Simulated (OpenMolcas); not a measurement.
**A workflow on [CoN3H9F3]− (mer-[CoF3(NH3)3]-)**

Wanted: a series of 10 runs (ROHF/ANO-R0, CASSCF(7,5)/ANO-R1, CASPT2(7,5)/ANO-R1, SC-NEVPT2(7,5)/ANO-R1, MC-PDFT[tBLYP](7,5)/ANO-R1) of CoF3H9N3. 

The calculation is run with OpenMolcas 26.06.

1 further run of the same task is left out (it didn't finish).

**1. The system as given**

[CoN3H9F3]− has 16 atoms, charge -1, and is taken as a quartet. As SMILES, `[NH3]->[Co-](<-[NH3])(<-[NH3])([F])([F])[F]`. Geometry: a GFN2-xTB relaxation, a rough one for these elements and not checked as a minimum.

Bond lengths: Co1–F2 2.071 Å, Co1–F3 2.059 Å, Co1–F4 2.066 Å, Co1–N5 2.296 Å, Co1–N9 2.255 Å, Co1–N13 2.256 Å, N5–H6 1.010 Å, N5–H7 1.010 Å, N5–H8 1.011 Å, N9–H10 1.012 Å, N9–H11 1.013 Å, N9–H12 1.011 Å, N13–H14 1.012 Å, N13–H15 1.012 Å, N13–H16 1.013 Å. Some angles: F2–Co1–F3 164.0°, F2–Co1–F4 98.0°, F2–Co1–N5 81.0°, F2–Co1–N9 91.2°, F2–Co1–N13 90.6°, F3–Co1–F4 98.0°, F3–Co1–N5 83.0°, F3–Co1–N9 90.3°, F3–Co1–N13 89.2°, F4–Co1–N5 179.0°.

**2. A single-point energy at ROHF/ANO-R0 (sfX2C) (run 1)**

The input, step1.input:

```
&GATEWAY
Coord
16
angstrom
Co       0.460110       0.003800       0.010410
F        0.124760      -0.000180       2.053860
F        0.222630      -0.026250      -2.034210
F        2.525690       0.020560       0.058510
N       -1.836160      -0.002430      -0.003420
H       -2.187910      -0.760770      -0.570870
H       -2.221320       0.867770      -0.342290
H       -2.100400      -0.138750       0.962810
N        0.543320       2.256640      -0.020590
H        0.285860       2.646070      -0.918470
H        1.543250       2.358050       0.103110
H        0.069660       2.747840       0.725870
N        0.570980      -2.249610       0.000640
H        0.393850      -2.621680      -0.923710
H        0.045580      -2.763940       0.695560
H        1.560110      -2.337100       0.202770
Basis=ANO-R0
Group=NoSym
&SEWARD
&SCF
UHF
Charge=-1
Spin=4
PrOrbitals=1 2
&RASSCF
FileOrb=$Project.UnaOrb
Spin=4
Nactel=3 0 0
Inactive=41
Ras2=3
OutOrbitals=Canonical
OrbListing=Nothing
```

The run is started by

```bash
export MOLCAS_MEM=1860
pymolcas step1.input > step1.log
```

The program printed:

```text
--- Start Module: gateway ---
[...]
--- Stop Module: gateway /rc=_RC_ALL_IS_WELL_ ---
[...]
      Basis functions           54
[...]
--- Start Module: scf ---
[...]
       Convergence after  48 Iterations
[...]
::    Total SCF energy                              -1857.6359488419
[...]
      Total spin, S                                     1.5010195972
[...]
--- Stop Module: scf /rc=_RC_ALL_IS_WELL_ ---
[...]
--- Start Module: rasscf ---
[...]
      Number of active orbitals                  3
[...]
      Spin quantum number                      1.5
[...]
      Active orbitals                            3
[...]
      Number of CSFs                             1
[...]
      Number of root(s) required                 1
[...]
      Convergence after 46 iterations
[...]
      printout of CI-coefficients larger than  0.05 for root  1
      energy=   -1857.649442
      conf/sym  111     Coeff  Weight
             1  uuu   1.00000 1.00000
      Natural orbitals and occupation numbers for root  1
      sym 1:   1.000000   1.000000   1.000000
      ************************************************************************************************************************
      *                                                    Final results                                                     *
[...]
::    RASSCF root number  1 Total energy:  -1857.64944190
[...]
      Total electronic charge=   85.000000
      Total            charge=   -1.000000
[...]
      Dipole Moment (debye):
      Origin of the operator (angstrom)=    0.4129    0.0010    0.0102
                   X= -4.5780E+00               Y= -1.5004E-02               Z= -3.9878E-02           Total=  4.5781E+00
      Center of Charge (angstrom)
[...]
--- Stop Module: rasscf /rc=_RC_ALL_IS_WELL_ ---
[...]
```

Run time: 17 s. Hardware: 1 thread of Arm Neoverse V1, shared host; peak memory 0.41 GiB.

**3. The excited states at CASSCF(7,5)/ANO-R1 (sfX2C, RICD fitting, 10 states averaged) (run 2)**

The input, step2.input:

```
&GATEWAY
COORD
16
angstrom
Co       0.460110       0.003800       0.010410
F        0.124760      -0.000180       2.053860
F        0.222630      -0.026250      -2.034210
F        2.525690       0.020560       0.058510
N       -1.836160      -0.002430      -0.003420
H       -2.187910      -0.760770      -0.570870
H       -2.221320       0.867770      -0.342290
H       -2.100400      -0.138750       0.962810
N        0.543320       2.256640      -0.020590
H        0.285860       2.646070      -0.918470
H        1.543250       2.358050       0.103110
H        0.069660       2.747840       0.725870
N        0.570980      -2.249610       0.000640
H        0.393850      -2.621680      -0.923710
H        0.045580      -2.763940       0.695560
H        1.560110      -2.337100       0.202770
BASIS=ANO-R0
GROUP=NoSym
&SEWARD
&RASSCF
FILEORB=$CurrDir/step1.RasOrb
ALTER=2
1 29 40
1 30 41
SPIN=4
NACTEL=7 0 0
INACTIVE=39
RAS2=5
CIROOT=10 10 1
ORBLISTING=Nothing
>>> COPY $Project.RunFile RUNFIL1
>>> COPY $Project.RasOrb INPORB
&GATEWAY
COORD
16
angstrom
Co       0.460110       0.003800       0.010410
F        0.124760      -0.000180       2.053860
F        0.222630      -0.026250      -2.034210
F        2.525690       0.020560       0.058510
N       -1.836160      -0.002430      -0.003420
H       -2.187910      -0.760770      -0.570870
H       -2.221320       0.867770      -0.342290
H       -2.100400      -0.138750       0.962810
N        0.543320       2.256640      -0.020590
H        0.285860       2.646070      -0.918470
H        1.543250       2.358050       0.103110
H        0.069660       2.747840       0.725870
N        0.570980      -2.249610       0.000640
H        0.393850      -2.621680      -0.923710
H        0.045580      -2.763940       0.695560
H        1.560110      -2.337100       0.202770
BASIS=ANO-R1
GROUP=NoSym
RICD
&SEWARD
>>> COPY $Project.RunFile RUNFIL2
&EXPBAS
&RASSCF
FILEORB=$Project.ExpOrb
SPIN=4
NACTEL=7 0 0
INACTIVE=39
RAS2=5
CIROOT=10 10 1
ORBLISTING=Nothing
```

The run is started by

```bash
export MOLCAS_MEM=1860
pymolcas step2.input > step2.log
```

The program printed, shortened:

```text
--- Start Module: gateway ---
[...]
      Basis functions           54
[...]
      Number of active orbitals                  5
[...]
      Spin quantum number                      1.5
[...]
      Active orbitals                            5
[...]
      Number of CSFs                            10
[...]
      Number of root(s) required                10
[...]
      Convergence after 19 iterations
[...]
      printout of CI-coefficients larger than  0.05 for root  1
      energy=   -1857.653754
      conf/sym  11111     Coeff  Weight
             1  22uuu   0.35219 0.12403
             2  2u2uu   0.11509 0.01325
             4  2uuu2  -0.16047 0.02575
             5  u22uu   0.67953 0.46176
             7  u2uu2  -0.34248 0.11729
             8  uu22u  -0.30847 0.09516
[...]
      Natural orbitals and occupation numbers for root  1
      sym 1:   1.058742   1.941258   1.941258   1.000000   1.058742
      Natural orbitals and occupation numbers for root  2
      sym 1:   1.842341   1.842341   1.157659   1.157659   1.000000
      Natural orbitals and occupation numbers for root  3
      sym 1:   1.796435   1.203565   1.796435   1.203565   1.000000
[...]
::    RASSCF root number  1 Total energy:  -1857.65375374
::    RASSCF root number  2 Total energy:  -1857.64697078
[...]
      Basis functions          160
[...]
      Convergence after 14 iterations
[...]
      Natural orbitals and occupation numbers for root  7
      sym 1:   1.000004   1.000004   1.000000   1.999996   1.999996
      Natural orbitals and occupation numbers for root  8
      sym 1:   1.832594   1.167406   1.167406   1.832594   1.000000
      Natural orbitals and occupation numbers for root  9
      sym 1:   1.118319   1.118319   1.881681   1.000000   1.881681
      Natural orbitals and occupation numbers for root 10
      sym 1:   1.916919   1.083081   1.083081   1.000000   1.916919
      ************************************************************************************************************************
      *                                                    Final results                                                     *
[...]
::    RASSCF root number  7 Total energy:  -1859.39007086
::    RASSCF root number  8 Total energy:  -1859.35051600
::    RASSCF root number  9 Total energy:  -1859.34016313
::    RASSCF root number 10 Total energy:  -1859.32815070
[...]
      Total electronic charge=   85.000000
      Total            charge=   -1.000000
[...]
```

Wall time 66 s (1 thread of Arm Neoverse V1, shared host); peak memory 0.41 GiB.

The roots found:

| excited state | energy (eV) |
| --- | --- |
| 1 | 0.146 |
| 2 | 0.241 |
| 3 | 0.774 |
| 4 | 0.794 |
| 5 | 0.818 |
| 6 | 1.583 |
| 7 | 2.660 |
| 8 | 2.941 |
| 9 | 3.268 |

Runs 3 to 4 aren't shown in full; the table further down has their settings and results.

**4. The excited states at SC-NEVPT2(7,5)/ANO-R1 (sfX2C, RICD fitting, pt2 variant QD-SC-NEVPT2, 10 states averaged) (run 5)**

The input, step5.input:

```
>>> EXPORT MOLCAS_PRINT=2

&GATEWAY
 COORD
 16
 angstrom
 Co       0.460110       0.003800       0.010410
 F        0.124760      -0.000180       2.053860
 F        0.222630      -0.026250      -2.034210
 F        2.525690       0.020560       0.058510
 N       -1.836160      -0.002430      -0.003420
 H       -2.187910      -0.760770      -0.570870
 H       -2.221320       0.867770      -0.342290
 H       -2.100400      -0.138750       0.962810
 N        0.543320       2.256640      -0.020590
 H        0.285860       2.646070      -0.918470
 H        1.543250       2.358050       0.103110
 H        0.069660       2.747840       0.725870
 N        0.570980      -2.249610       0.000640
 H        0.393850      -2.621680      -0.923710
 H        0.045580      -2.763940       0.695560
 H        1.560110      -2.337100       0.202770
 BASIS = ANO-R1
 GROUP = NoSym
 RICD

&SEWARD

&RASSCF
 FILEORB = $CurrDir/step2.RasOrb
 SPIN = 4
 NACTEL = 7 0 0
 INACTIVE = 39
 RAS2 = 5
 CIROOT = 10 10 1
 ORBLISTING = Nothing

&CASPT2
 SC-NEVPT2
 MULTISTATE = all

&RASSI
 NROFJOBIPHS = 1 all
 IPHNAMES
 JOBMIX
 EJOB
```

The run is started by

```bash
export MOLCAS_MEM=1860
pymolcas step5.input > step5.log
```

The program printed:

```text
--- Start Module: gateway ---
[...]
--- Stop Module: gateway /rc=_RC_ALL_IS_WELL_ ---
[...]
      Basis functions          160
[...]
      Number of active orbitals                  5
[...]
      Spin quantum number                      1.5
[...]
      Active orbitals                            5
[...]
      Number of CSFs                            10
[...]
      Number of root(s) required                10
[...]
      Convergence after  4 iterations
[...]
      printout of CI-coefficients larger than  0.05 for root  1
      energy=   -1859.448257
      conf/sym  11111     Coeff  Weight
             1  22uuu  -0.34437 0.11859
             2  2u2uu   0.19422 0.03772
             3  2uu2u  -0.18583 0.03453
             4  2uuu2  -0.32851 0.10792
             5  u22uu   0.79179 0.62694
             6  u2u2u   0.16230 0.02634
[...]
      Natural orbitals and occupation numbers for root  1
      sym 1:   1.085095   1.914905   1.914905   1.000000   1.085095
      Natural orbitals and occupation numbers for root  2
      sym 1:   1.863236   1.863236   1.136764   1.000000   1.136764
      Natural orbitals and occupation numbers for root  3
      sym 1:   1.824899   1.175101   1.824899   1.175101   1.000000
[...]
      Natural orbitals and occupation numbers for root  7
      sym 1:   1.000004   1.000000   1.000004   1.999996   1.999996
      Natural orbitals and occupation numbers for root  8
      sym 1:   1.167407   1.832593   1.167407   1.832593   1.000000
      Natural orbitals and occupation numbers for root  9
      sym 1:   1.118319   1.118319   1.881681   1.000000   1.881681
      Natural orbitals and occupation numbers for root 10
      sym 1:   1.916919   1.083081   1.083081   1.000000   1.916919
      ************************************************************************************************************************
      *                                                    Final results                                                     *
[...]
::    RASSCF root number  1 Total energy:  -1859.44825710
::    RASSCF root number  2 Total energy:  -1859.44288701
[...]
      Total electronic charge=   85.000000
      Total            charge=   -1.000000
[...]
      Dipole Moment (debye):
      Origin of the operator (angstrom)=    0.4129    0.0010    0.0102
                   X= -6.5886E+00               Y=  3.4455E-02               Z= -1.6948E-01           Total=  6.5909E+00
      Center of Charge (angstrom)
[...]
--- Start Module: caspt2 ---
[...]
--- Stop Module: caspt2 /rc=_RC_ALL_IS_WELL_ ---
[...]
::    RASSI State    7     Total energy:   -1860.90953814908107
::    RASSI State    8     Total energy:   -1860.88965447417877
::    RASSI State    9     Total energy:   -1860.87681952453522
::    RASSI State   10     Total energy:   -1860.86197682213333
[...]
  SPIN-FREE ENERGIES:
  (Shifted by EMIN (a.u.) =      -1860.9797770485)
 SF State       Relative EMIN(au)   Rel lowest level(eV)    D:o, cm**(-1)
     1             0.0000000000        0.0000000000              0.0000
     2             0.0072037191        0.1960231828           1581.0336
     3             0.0117140838        0.3187564594           2570.9442
     4             0.0346187273        0.9420235612           7597.9324
     5             0.0357714252        0.9733900669           7850.9204
     6             0.0366385945        0.9969869463           8041.2420
     7             0.0702388994        1.9112978218          15415.6566
     8             0.0901225743        2.4523601795          19779.6188
     9             0.1029575240        2.8016169517          22596.5646
    10             0.1178002264        3.2055074597          25854.1613
[...]
```

Wall time 1.7 min (1 thread of Arm Neoverse V1, shared host); peak memory 0.31 GiB.

The roots found:

```csv
excited state,energy (eV),strength
1,0.196,0.0000
2,0.319,0.0000
3,0.942,0.0000
4,0.973,0.0000
5,0.997,0.0000
6,1.911,0.0000
7,2.452,0.0000
8,2.802,0.0000
9,3.206,0.0000
```

Runs 6 to 9 aren't shown in full; the table further down has their settings and results.

**5. The energy at SC-NEVPT2(7,5)/ANO-R1 (sfX2C, RICD fitting, pt2 variant SC-NEVPT2) (run 10)**

The input, step10.inp:

```
* CoF3H9N3 NEVPT2
&GATEWAY
Coord
16
angstrom
Co       0.460110       0.003800       0.010410
F        0.124760      -0.000180       2.053860
F        0.222630      -0.026250      -2.034210
F        2.525690       0.020560       0.058510
N       -1.836160      -0.002430      -0.003420
H       -2.187910      -0.760770      -0.570870
H       -2.221320       0.867770      -0.342290
H       -2.100400      -0.138750       0.962810
N        0.543320       2.256640      -0.020590
H        0.285860       2.646070      -0.918470
H        1.543250       2.358050       0.103110
H        0.069660       2.747840       0.725870
N        0.570980      -2.249610       0.000640
H        0.393850      -2.621680      -0.923710
H        0.045580      -2.763940       0.695560
H        1.560110      -2.337100       0.202770
Basis=ANO-R1
Group=NoSym
RICD
&SEWARD
&RASSCF
FileOrb=$CurrDir/step2.RasOrb
Spin=4
Nactel=7 0 0
Inactive=39
Ras2=5
OrbListing=Nothing
&CASPT2
SC-NEVPT2
```

The run is started by

```bash
export MOLCAS_MEM=1860
pymolcas step10.inp > step10.log
```

The program printed:

```text
--- Start Module: gateway ---
[...]
--- Stop Module: gateway /rc=_RC_ALL_IS_WELL_ ---
[...]
      Basis functions          160
[...]
--- Start Module: rasscf ---
[...]
      Number of active orbitals                  5
[...]
      Spin quantum number                      1.5
[...]
      Active orbitals                            5
[...]
      Number of CSFs                            10
[...]
      Number of root(s) required                 1
[...]
      Convergence after 11 iterations
[...]
      printout of CI-coefficients larger than  0.05 for root  1
      energy=   -1859.451351
      conf/sym  11111     Coeff  Weight
             2  2u2uu   0.96564 0.93245
             7  u2uu2   0.25990 0.06755
      Natural orbitals and occupation numbers for root  1
      sym 1:   1.932454   1.067546   1.932454   1.000000   1.067546
      ************************************************************************************************************************
      *                                                    Final results                                                     *
[...]
::    RASSCF root number  1 Total energy:  -1859.45135054
[...]
      Total electronic charge=   85.000000
      Total            charge=   -1.000000
[...]
      Dipole Moment (debye):
      Origin of the operator (angstrom)=    0.4129    0.0010    0.0102
                   X= -6.6237E+00               Y=  3.3115E-02               Z= -1.7116E-01           Total=  6.6260E+00
      Center of Charge (angstrom)
[...]
--- Stop Module: rasscf /rc=_RC_ALL_IS_WELL_ ---
[...]
--- Start Module: caspt2 ---
[...]
      E2 (Variational):          -1.5270656132
[...]
      E2 (Variational):          -1.5270436057
      Total energy:           -1860.9783941428
[...]
      Reference weight:           0.73648
[...]
::    SC-NEVPT2 Root  1     Total energy:  -1860.97839414
[...]
--- Stop Module: caspt2 /rc=_RC_ALL_IS_WELL_ ---
[...]
```

Run time: 45 s. Hardware: 1 thread of Arm Neoverse V1, shared host; peak memory 0.26 GiB.

**6. Overview of the runs**

```csv
run,level,integral approximation,task,partner,energy (Eh),wall time
1,ROHF/ANO-R0 (sfX2C),none,energy,base,-1857.649442,17 s
2,"CASSCF(7,5)/ANO-R1 (sfX2C, RICD fitting, 10 states averaged)",RICD,excited,base,-1859.448257,66 s
3,"CASSCF(7,5)/ANO-R1 (sfX2C, RICD fitting, multiplet size 4, 10 states averaged, second multiplicity 2, second roots 15)",RICD,magnetism,base,-1859.448257,73 s
4,"CASPT2(7,5)/ANO-R1 (sfX2C, RICD fitting, ipea shift 0.25 Eh, multiplet size 4, pt2 variant MS, 10 states averaged)",RICD,magnetism,base,-1861.015571,7.9 min
5,"SC-NEVPT2(7,5)/ANO-R1 (sfX2C, RICD fitting, pt2 variant QD-SC-NEVPT2, 10 states averaged)",RICD,excited,base,-1860.979777,1.7 min
6,"MC-PDFT[tBLYP](7,5)/ANO-R1 (sfX2C, RICD fitting, 10 states averaged)",RICD,excited,base,-1862.996355,100 s
7,"CASPT2(7,5)/ANO-R1 (sfX2C, RICD fitting, ipea shift 0.25 Eh, pt2 variant SS)",RICD,energy,other spin,-1860.947990,53 s
8,"SC-NEVPT2(7,5)/ANO-R1 (sfX2C, RICD fitting, pt2 variant SC-NEVPT2)",RICD,energy,other spin,-1860.924005,46 s
9,"CASPT2(7,5)/ANO-R1 (sfX2C, RICD fitting, ipea shift 0.25 Eh, pt2 variant SS)",RICD,energy,base,-1861.013408,53 s
10,"SC-NEVPT2(7,5)/ANO-R1 (sfX2C, RICD fitting, pt2 variant SC-NEVPT2)",RICD,energy,base,-1860.978394,45 s
```

**7. Summary of results**

| quantity | value |
| --- | --- |
| run 10, SC-NEVPT2(7,5)/ANO-R1: total energy | -1860.97839 Eh |
| vertical energy of the doublet above the quartet, CASPT2(7,5)/ANO-R1 | 1.780 eV |
| vertical energy of the doublet above the quartet, SC-NEVPT2(7,5)/ANO-R1 | 1.480 eV |

What this shows: At CASPT2(7,5)/ANO-R1: at this shape the doublet lies 1.78 eV (172 kJ/mol) above the quartet. At SC-NEVPT2(7,5)/ANO-R1: at this shape the doublet lies 1.48 eV (34 kcal/mol) above the quartet. In run 1 the basis is minimal, so the values are rough. All runs together took 17 min, the longest 7.9 min.
